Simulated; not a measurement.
# ZrGa2Te3: what a guessed cell relaxes into

Where does this trial cell of ZrGa2Te3 go when cell and atoms are let free?

Computed with an electronic-structure code (DFT PBE, scalar-relativistic, plane waves, PAW, unless a step's input says otherwise).

### 1 Starting point

It takes space group P-6m2 (No. 187, hexagonal). The conventional cell has a = 4.805 Å, b = 4.805 Å, c = 8.333 Å, α = 90.00°, β = 90.00°, γ = 120.00°. Zr (site symmetry -6m2) has 3 Te at 2.77 Å and 6 Ga at 3.04 Å in its first shell of neighbours. Ga (site symmetry 3m) has 1 Ga at 2.48 Å and 6 Te at 3.03 to 3.04 Å and 3 Zr at 3.04 Å in its first shell of neighbours. Around Te (site symmetry 3m) lie 1 Te at 2.45 Å and 3 Ga at 3.03 Å. Te (site symmetry -6m2) has 2 Te at 2.45 Å and 3 Zr at 2.77 Å and 6 Ga at 3.04 Å in its first shell of neighbours.

Structure file:

```cif
data_structure
_symmetry_space_group_name_H-M 'P 1'
_symmetry_Int_Tables_number 1
_cell_length_a 4.8055
_cell_length_b 4.8055
_cell_length_c 8.3325
_cell_angle_alpha 90.000
_cell_angle_beta 90.000
_cell_angle_gamma 120.000
_cell_volume 166.64
loop_
_atom_site_label
_atom_site_type_symbol
_atom_site_fract_x
_atom_site_fract_y
_atom_site_fract_z
_atom_site_occupancy
Zr1 Zr 0.66667 0.33333 0.00000 1
Ga1 Ga 0.00000 0.00000 0.85144 1
Ga2 Ga 0.00000 0.00000 0.14856 1
Te1 Te 0.33333 0.66667 0.29399 1
Te2 Te 0.33333 0.66667 0.70601 1
Te3 Te 0.33333 0.66667 0.00000 1
```

Recipe of the guess: random cell by space group and Wyckoff sites (P-6m2, No. 187). Its size is a rough estimate.

### 2 A first look at the guess

File input.yaml:

```yaml
crystal:
  lattice:
    - [4.80549479, 0.0, 0.0]
    - [-2.4027474, 4.16168057, 0.0]
    - [0.0, 0.0, 8.33253212]
  atoms:
    - { symbol: Zr, position: [0.66666667, 0.33333333, 0.0] }
    - { symbol: Ga, position: [0.0, 0.0, 0.85144192] }
    - { symbol: Ga, position: [0.0, 0.0, 0.14855808] }
    - { symbol: Te, position: [0.33333333, 0.66666667, 0.29399282] }
    - { symbol: Te, position: [0.33333333, 0.66666667, 0.70600718] }
    - { symbol: Te, position: [0.33333333, 0.66666667, 0.0] }
basis:
  ecutwfc: 420
kpoints:
  mp_grid: { grid: [6, 6, 2] }
hamiltonian:
  xc: pbe
scf:
  occupations: { method: gaussian, width: 0.1 }
  lower_state_search: "off"
output:
  forces: true
  stress: true
  eigenvalues: true
```

On the command line:

```
$ dft run input.yaml --threads 1 --pin off --max-ram 2560MiB --backend cpu --events-out ev --progress --plain --runs-dir out
```

The program printed, cut to the lines that bear on the results:

```text
[...]
SCF converged after 9 iterations
Free energy (F): -32685.403705 eV
[...]
E sigma→0 (E₀):  -32685.392095 eV
Entropy (-TS):   -0.023219 eV (-3.870 meV/atom)
Fermi energy:    9.742457 eV
[...]
--- Forces (eV/Å), atoms counted from 1 ---
  atom   1  Zr    -0.00000000     0.00000000     0.00000000
  atom   2  Ga     0.00000000    -0.00000000    -1.19705340
  atom   3  Ga     0.00000000    -0.00000000     1.19705340
  atom   4  Te    -0.00000000     0.00000000     6.13430354
  atom   5  Te    -0.00000000     0.00000000    -6.13430354
  atom   6  Te     0.00000000     0.00000000     0.00000000
[...]
--- Stress (GPa, compression-positive) ---
       10.062759      -0.000000       0.000000
       -0.000000      10.062759       0.000000
        0.000000       0.000000      30.477549
  P = ⅓ Tr σ = 16.8677 GPa (168.677 kbar)
--- Band table (eV; the first three rows and the last of 14) ---
[...]
```

Run time: 19 s. Hardware: 1 thread of Intel Xeon at 2.50GHz (Skylake/Cascade Lake), shared host; peak memory 0.47 GiB.

The probe gives pressure 16.9 GPa, largest force 6.13 eV/Å, gap on this mesh none (metal). A cheap, loose relaxation comes first.

(Part 1 of 3 ends here.)
